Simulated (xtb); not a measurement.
# CH5N2Sb (SMILES [NH2][Sb]1[CH2][NH]1) at GFN2-xTB

Aim: the energy of CH5N2Sb. 

The calculation is run with xtb 6.7.1.

2 further runs of the same task are left out: 2 set aside as unsound or not needed.

### Step 1. The structure to begin with

CH5N2Sb has 9 atoms, charge 0, and is taken as a singlet. SMILES: `[NH2][Sb]1[CH2][NH]1`. The shape comes from GFN2-xTB, which is rough for such elements, and wasn't checked as a minimum. This is one conformer, not always the lowest.

Bond lengths: N1–Sb2 2.047 Å, Sb2–C3 2.142 Å, Sb2–N4 2.082 Å, C3–N4 1.430 Å, N1–H5 1.014 Å, N1–H6 1.015 Å, C3–H7 1.082 Å, C3–H8 1.081 Å, N4–H9 1.015 Å. Some angles: N1–Sb2–C3 90.9°, N1–Sb2–N4 90.6°, C3–Sb2–N4 39.5°, Sb2–C3–N4 68.0°, Sb2–N4–C3 72.5°, Sb2–N1–H5 111.4°, Sb2–N1–H6 107.7°, Sb2–C3–H7 121.6°, Sb2–C3–H8 113.4°, N4–C3–H7 118.3°.

### Step 2. A single-point energy at GFN2-xTB

xtb.inp

```
$scc
   guess=gasteiger
$end
```

coord

```
$coord
     -1.663998339039      2.368072498552      1.996552342451  n
     -1.058870239412     -1.451800992505      1.912478427166  sb
      2.071083140806     -0.964289446874     -0.606564291482  c
     -0.258968068119     -1.284031107161     -1.936402359904  n
     -3.394099297918      2.787383828346      2.704179187078  h
     -1.655985900271      2.999959120105      0.185230954736  h
      3.511696954653     -2.399933281013     -0.815568000866  h
      2.779635951235      0.950173192723     -0.661158479223  h
     -0.330475304675     -3.005514914911     -2.778747779956  h
$end
```

On the command line:

```bash
$ xtb coord -c 0 --scc -I xtb.inp > coord.out 2> xtb.err
```

The log of the run:

```text
* xtb version 6.7.1
[...]
          :  # basis functions                  27          :
[...]
          :  # electrons                        24          :
[...]
          :  Hamiltonian                  GFN2-xTB          :
[...]
          :  net charge                          0          :
          :  unpaired electrons                  0          :
[...]
   *** convergence criteria satisfied after 13 iterations ***
[...]
         ::                     SUMMARY                     ::
         :::::::::::::::::::::::::::::::::::::::::::::::::::::
         :: total energy             -12.706933350575 Eh    ::
         :: gradient norm              0.000212276329 Eh/a0 ::
         :: HOMO-LUMO gap              3.342783511222 eV    ::
         ::.................................................::
         :: SCC energy               -12.820934305616 Eh    ::
         :: -> isotropic ES            0.037349994495 Eh    ::
         :: -> anisotropic ES          0.000740619339 Eh    ::
         :: -> anisotropic XC          0.008351219168 Eh    ::
         :: -> dispersion             -0.005240639653 Eh    ::
         :: repulsion energy           0.114000955041 Eh    ::
         :: add. restraining           0.000000000000 Eh    ::
         :: total charge               0.000000000000 e     ::
         :::::::::::::::::::::::::::::::::::::::::::::::::::::
[...]
        12        2.0000           -0.3439630              -9.3597 (HOMO)
        13                         -0.2211180              -6.0169 (LUMO)
[...]
     #   Z          covCN         q      C6AA      α(0)
     1   7 n        2.554    -0.414    30.799     8.242
     2  51 sb       2.582     0.308   364.407    36.411
     3   6 c        3.653    -0.033    21.482     6.655
     4   7 n        2.599    -0.343    28.838     7.975
     5   1 h        0.867     0.141     1.465     1.896
     6   1 h        0.873     0.175     1.243     1.746
     7   1 h        0.925    -0.000     3.060     2.736
     8   1 h        0.926     0.041     2.430     2.438
     9   1 h        0.863     0.126     1.575     1.965
[...]
molecular dipole:
                 x           y           z       tot (Debye)
 q only:       -0.310      -0.379       0.480
   full:       -0.169      -0.640       0.182       1.744
molecular quadrupole (traceless):
[...]
          | TOTAL ENERGY              -12.706933350575 Eh   |
          | GRADIENT NORM               0.000212276329 Eh/α |
          | HOMO-LUMO GAP               3.342783511222 eV   |
           -------------------------------------------------
[...]
```

Standard error:

```text
normal termination of xtb
```

Run time: 0.057 s. Hardware: 1 thread of Intel Xeon at 2.70GHz, shared host.

### Step 3. What came out

At GFN2-xTB:

| quantity | value |
| --- | --- |
| total energy | -12.70693 Eh |
| dipole moment | 1.74 D |
| HOMO energy | -9.36 eV |
| LUMO energy | -6.02 eV |
| HOMO–LUMO gap | 3.34 eV |
| dispersion energy | -13.76 kJ/mol |
| mean polarisability (D4 model) | 70.1 bohr³ |

Mulliken charges run from -0.41 on N1 to +0.31 on Sb2.
